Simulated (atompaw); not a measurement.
# A PAW (atompaw) potential for Pm, from input to tests

Do these settings give a usable potential? It is generated, then checked for scattering, ghosts and hardness.

The numbers are computed with atompaw 4.2.0.5 (PBE, scalar-relativistic, spin-unpolarised reference atom).

### Step 1. Settings

Typed settings, in words:

| Property | Result |
| --- | --- |
| element | promethium (Pm, Z = 61) |
| type | PAW |
| frozen core | [Kr] 4d10 |
| valence charge | 15 |
| reference configuration | 4f5 5s2 5p6 5d0 6s2 6p0 |
| partial waves | 5s (bound): rc 1.90 bohr; 6s (bound): rc 2.35 bohr; 5p (bound): rc 2.45 bohr; 6p (bound, empty): rc 2.95 bohr; 5d (bound, empty): rc 2.55 bohr; 5d channel at 0.3 Ry: rc 2.55 bohr; 4f (bound): rc 0.85 bohr; 4f channel at 0.4 Ry: rc 0.85 bohr |
| local potential | bessel scheme, radius 2.35 bohr |
| core correction | smooth core density matched at 2.35 bohr |
| augmentation charge | sinc compensation charge, radius 2.30 bohr; PAW radius 2.95 bohr; waves and projectors: custom rrkj gramschmidtortho |

An earlier all-electron run gives the scale for the radii.

All-electron outer shells of the reference configuration (PBE, scalar-relativistic, ld1.x):

| shell | level (eV) | outermost node (bohr) | outermost maximum (bohr) |
| --- | --- | --- | --- |
| 4p | -236.70 | 0.31 | 0.58 |
| 4d | -122.76 | 0.29 | 0.60 |
| 5s | -41.87 | 0.70 | 1.29 |
| 5p | -22.67 | 0.75 | 1.46 |
| 6s | -3.54 | 1.74 | 3.72 |
| 4f | -2.15 | – | 0.64 |
| 5d | -1.80 | 0.86 | 2.20 |
| 6p | -1.22 | 2.10 | 5.02 |

### Step 2. Generation

Input file Pm.input:

```
Pm 61
GGA-PBE scalarrelativistic loggrid 2001 logderivrange -5 5 251
6 6 5 4 0 0
6 1 0
5 2 0
4 3 5
0 0 0
c
c
c
c
v
v
c
c
c
v
v
c
c
v
v
3
2.95 2.30 2.35 2.35
n
n
y
0.3
n
y
0.4
n
custom rrkj gramschmidtortho sinc
bessel
1.90
2.35
2.45
2.95
2.55
2.55
0.85
0.85
PWSCFOUT
UPFDX 0.0125d0 UPFXMIN -7.d0 UPFZMESH 61.d0
END
```

The run is started by

```
$ atompaw < Pm.input > Pm.log
```

What the program wrote to the file Pm (summary file):

```text
 Completed calculations for Pm (AE)

 Exchange-correlation type: GGA, Perdew-Burke-Ernzerhof

 Radial integration grid is logarithmic 
 r0 =   1.1058793E-04 h =   6.7458638E-03   n =      2001 rmax =   8.0000000E+01

 Scalar relativistic calculation

 AEatom converged in  57 iterations
   nz     =  61.00
   delta  =       1.641289256179E-15

 All Electron Orbital energies:         
  n  l      occupancy      energy
  1  0      2.0000000E+00 -3.3092408E+03
  2  0      2.0000000E+00 -5.3803790E+02
  3  0      2.0000000E+00 -1.1732819E+02
  4  0      2.0000000E+00 -2.3328206E+01
  5  0      2.0000000E+00 -3.0776446E+00
  6  0      2.0000000E+00 -2.6037680E-01
  2  1      6.0000000E+00 -4.8045542E+02
  3  1      6.0000000E+00 -9.9250283E+01
  4  1      6.0000000E+00 -1.7397065E+01
  5  1      6.0000000E+00 -1.6664010E+00
  6  1      0.0000000E+00 -8.9681363E-02
  3  2      1.0000000E+01 -7.4484697E+01
  4  2      1.0000000E+01 -9.0226417E+00
  5  2      0.0000000E+00 -1.3255915E-01
  4  3      5.0000000E+00 -1.5829904E-01

 Total energy
   Total                    :   -20041.13176808428398

 ---
 Completed calculations for Pm (SC)

 Exchange-correlation type: GGA, Perdew-Burke-Ernzerhof

 Radial integration grid is logarithmic 
 r0 =   1.1058793E-04 h =   6.7458638E-03   n =      2001 rmax =   8.0000000E+01

 Scalar relativistic calculation

 SCatom converged in   5 iterations
   nz     =  61.00
   delta  =       6.100767765024E-15

 Valence Electron Orbital energies:         
  n  l      occupancy      energy
   5  0      2.0000000E+00 -3.0776446E+00
   6  0      2.0000000E+00 -2.6037680E-01
   5  1      6.0000000E+00 -1.6664010E+00
   6  1      0.0000000E+00 -8.9681368E-02
   5  2      0.0000000E+00 -1.3255915E-01
   4  3      5.0000000E+00 -1.5829904E-01

 Total energy
   Total                    :   -20041.13176809407014
   Valence                  :     -568.87748335716833

 PAW parameters: 
       lmax =            3
         rc =    2.9543042762731537     
        irc =         1512
   rc_shape =    2.3017175618007055     
    rc_vloc =    2.3646744154388086     
    rc_core =    2.3646744154388086     
   Vloc: truncated form - Vps(r)=A.sin(qr)/r for r<rc
   Projector type: RRKJ pseudization + Gram-Schmidt ortho.
   Sinc^2 compensation charge shape zeroed at   2.3017E+00

 Number of basis functions     8
 No.   n  nodes  l      Energy         Cp coeff         Occ
  1    5    4    0   -0.3077645E+01  0.1000000E+01  0.2000000E+01
  2    6    5    0   -0.2603768E+00 -0.7273829E+01  0.2000000E+01
  3    5    3    1   -0.1666401E+01  0.1000000E+01  0.6000000E+01
  4    6    4    1   -0.8968137E-01  0.6354604E+00  0.0000000E+00
  5    5    2    2   -0.1325591E+00  0.1000000E+01  0.0000000E+00
  6  999    3    2    0.3000000E+00 -0.4439279E-02  0.0000000E+00
  7    4    0    3   -0.1582990E+00  0.1000000E+01  0.5000000E+01
  8  999    1    3    0.4000000E+00  0.9610474E-02  0.0000000E+00

 Eigenvalues of overlap operator (in the basis of projectors):
    1        5.06545860E-02
    2        6.87356859E-02
    3        1.51923900E-01
    4        3.15407385E-01
    5        4.20699110E+00
    6        6.41723695E+00
    7        1.40346134E+01
    8        1.48022916E+02

 Orbital leakage outside PAW augmentation regions
   orb  is_core?  %out_of_sphere
   1 0    T           0.00
   2 0    T           0.00
   3 0    T          -0.00
   4 0    T           0.00
   5 0    F           0.73
   6 0    F          83.98
   2 1    T          -0.00
   3 1    T           0.00
   4 1    T           0.00
   5 1    F           3.63
   6 1    F          95.69
   3 2    T           0.00
   4 2    T           0.00
   5 2    F          50.24
   4 3    F           2.36

 Summary of PAW energies
   Total valence energy     :   -568.87827081390139
   Smooth energy            :    126.66028193032638
   One center               :   -695.53855274422779
   Smooth kinetic           :    111.24204590268943
   Vloc energy              :     27.63307327518200
   Smooth exch-corr         :    -19.06820739944321
   One-center xc            :   -438.17746096977334
```

Wall time 28 s (1 thread, shared host).

Partial waves on a coarse radial grid (AE all-electron, PS pseudo):

| r (bohr) | 5d AE | 5d PS |
| --- | --- | --- |
| 0.113 | 0.1330 | 0.0005 |
| 0.227 | 0.0810 | 0.0039 |
| 0.340 | -0.1019 | 0.0129 |
| 0.454 | -0.2158 | 0.0295 |
| 0.567 | -0.2244 | 0.0547 |
| 0.681 | -0.1603 | 0.0894 |
| 0.794 | -0.0614 | 0.1322 |
| 0.908 | 0.0482 | 0.1824 |
| 1.021 | 0.1525 | 0.2370 |
| 1.135 | 0.2466 | 0.2941 |
| 1.248 | 0.3262 | 0.3501 |
| 1.362 | 0.3925 | 0.4031 |
| 1.475 | 0.4450 | 0.4500 |
| 1.588 | 0.4856 | 0.4894 |
| 1.702 | 0.5162 | 0.5207 |
| 1.815 | 0.5378 | 0.5432 |
| 1.929 | 0.5522 | 0.5577 |
| 2.042 | 0.5605 | 0.5652 |
| 2.156 | 0.5640 | 0.5672 |
| 2.269 | 0.5637 | 0.5653 |
| 2.383 | 0.5603 | 0.5608 |
| 2.496 | 0.5546 | 0.5546 |
| 2.610 | 0.5470 | 0.5470 |
| 2.723 | 0.5381 | 0.5381 |
| 2.837 | 0.5281 | 0.5281 |
| 2.950 | 0.5175 | 0.5175 |

### Step 3. Logarithmic derivatives

Taken from the files of the generation run. The phase is arctan(r·u′/u) with u = r·R, unwrapped, with energies in Ry. A pole is an energy at which the radial function vanishes at the test radius. The pseudo phase is shifted by a multiple of π to meet the all-electron one at the reference energy. Levels narrower than the energy grid can be missing from the poles. The last column is the largest difference on the grid between −1 and +1 Ry.

| channel | radius (bohr) | reference (Ry) | poles AE | poles PS | window around the reference with phases within 0.05 rad (Ry) | largest difference near zero (rad) |
| --- | --- | --- | --- | --- | --- | --- |
| s | 2.95 | -0.26 | -3.00, 2.77 | -3.00, 2.80 | the whole range | 0.001 |
| p | 2.95 | -0.09 | -1.46, 4.06 | -1.47, 3.50 | below 1.1 | 0.029 |
| d | 2.95 | -0.13 | 0.74 | 0.74 | the whole range | 0.000 |
| f | 2.95 | -0.16 | -0.10, 3.46 | -0.10, 3.52 | the whole range | 0.002 |

Phases (rad) along the scan:

| E (Ry) | p AE | p PS | f AE | f PS |
| --- | --- | --- | --- | --- |
| -5.00 | 1.405 | 1.405 | 1.428 | 1.428 |
| -4.52 | 1.394 | 1.393 | 1.421 | 1.421 |
| -4.04 | 1.380 | 1.379 | 1.414 | 1.414 |
| -3.56 | 1.361 | 1.360 | 1.405 | 1.405 |
| -3.08 | 1.332 | 1.332 | 1.395 | 1.395 |
| -2.60 | 1.281 | 1.280 | 1.382 | 1.382 |
| -2.12 | 1.112 | 1.111 | 1.366 | 1.366 |
| -1.64 | -1.339 | -1.339 | 1.345 | 1.345 |
| -1.16 | -1.700 | -1.701 | 1.314 | 1.314 |
| -0.68 | -1.797 | -1.797 | 1.258 | 1.258 |
| -0.20 | -1.889 | -1.889 | 0.220 | 0.221 |
| 0.28 | -2.034 | -2.034 | -1.896 | -1.896 |
| 0.76 | -2.374 | -2.383 | -2.074 | -2.074 |
| 1.24 | -3.349 | -3.409 | -2.511 | -2.509 |
| 1.72 | -4.171 | -4.219 | -3.717 | -3.709 |
| 2.20 | -4.444 | -4.481 | -4.361 | -4.356 |
| 2.68 | -4.564 | -4.599 | -4.567 | -4.561 |
| 3.16 | -4.633 | -4.672 | -4.668 | -4.662 |
| 3.64 | -4.680 | -4.727 | -4.737 | -4.728 |
| 4.12 | -4.717 | -4.780 | -4.797 | -4.783 |
| 4.60 | -4.749 | -4.841 | -4.866 | -4.841 |

### Step 4. Cutoff and ghost test in a Bessel basis

A separate test, outside the generator: the pseudo-atom's Hamiltonian at the reference potential is diagonalised in spherical Bessel functions j_l(qr) that vanish at 20 bohr, with q² up to the cutoff.

All-electron valence levels (Ry): 5s -3.0776, 6s -0.2604, 5p -1.6664, 6p -0.0897, 5d -0.1326, 4f -0.1583. The lowest levels of each channel (Ry) by cutoff; the last column sums, over occupied levels, occupation times the distance from the level at 400 Ry. A positive value at high cutoff is not a bound level.

| cutoff (Ry) | s #1 | s #2 | p #1 | p #2 | d #1 | f #1 | Σ f·Δε (mRy) |
| --- | --- | --- | --- | --- | --- | --- | --- |
| 8 | -3.0613 | -0.2489 | -1.6500 | -0.0712 | -0.1099 | 0.0900 | 1393.9 |
| 18 | -3.0775 | -0.2603 | -1.6661 | -0.0894 | -0.1325 | 0.0900 | 1242.3 |
| 35 | -3.0776 | -0.2604 | -1.6664 | -0.0896 | -0.1326 | 0.0900 | 1240.0 |
| 55 | -3.0777 | -0.2604 | -1.6664 | -0.0896 | -0.1326 | 0.0900 | 1239.8 |
| 90 | -3.0777 | -0.2604 | -1.6664 | -0.0896 | -0.1326 | 0.0899 | 1239.4 |
| 140 | -3.0777 | -0.2604 | -1.6664 | -0.0896 | -0.1326 | -0.0800 | 390.0 |
| 230 | -3.0777 | -0.2604 | -1.6664 | -0.0896 | -0.1326 | -0.1558 | 10.9 |
| 260 | -3.0777 | -0.2604 | -1.6664 | -0.0896 | -0.1326 | -0.1569 | 5.3 |
| 400 | -3.0777 | -0.2604 | -1.6664 | -0.0896 | -0.1326 | -0.1580 | 0.0 |

The sum stays within 10 mRy from 260 Ry and within 1 mRy only somewhere over 300 Ry. The sum leaves out empty levels, which can need more. Ghost test: no level below the all-electron spectrum of its channel (s, p, d, f tested).

### Step 5. Outcome

```
                                                quantity                                              value
               cutoffs for 10 and 1 mRy, occupied levels                             260 Ry and over 300 Ry
                                            bound ghosts                                         none found
largest phase difference near zero energy, channels read                                          0.029 rad
         lowest eigenvalue of the overlap (Bessel basis)                                          0.071 (s)
        share of valence orbitals outside the PAW sphere  5s 1 %, 6s 84 %, 5p 4 %, 6p 96 %, 5d 50 %, 4f 2 %
                                                UPF file                                            written
```

In words: It counts as very hard, with 260 Ry needed at the looser tolerance. The tighter tolerance needs over 300 Ry, and converged work needs a cutoff nearer that. The slowest occupied level is 4f: taken alone it needs 300 Ry to come within 1 mRy, against 15 Ry for 6s. It is free of bound ghosts as far as tested. Near zero energy the phases of the channels with partial waves agree within 0.029 rad. All of this concerns the isolated atom, not yet a solid.
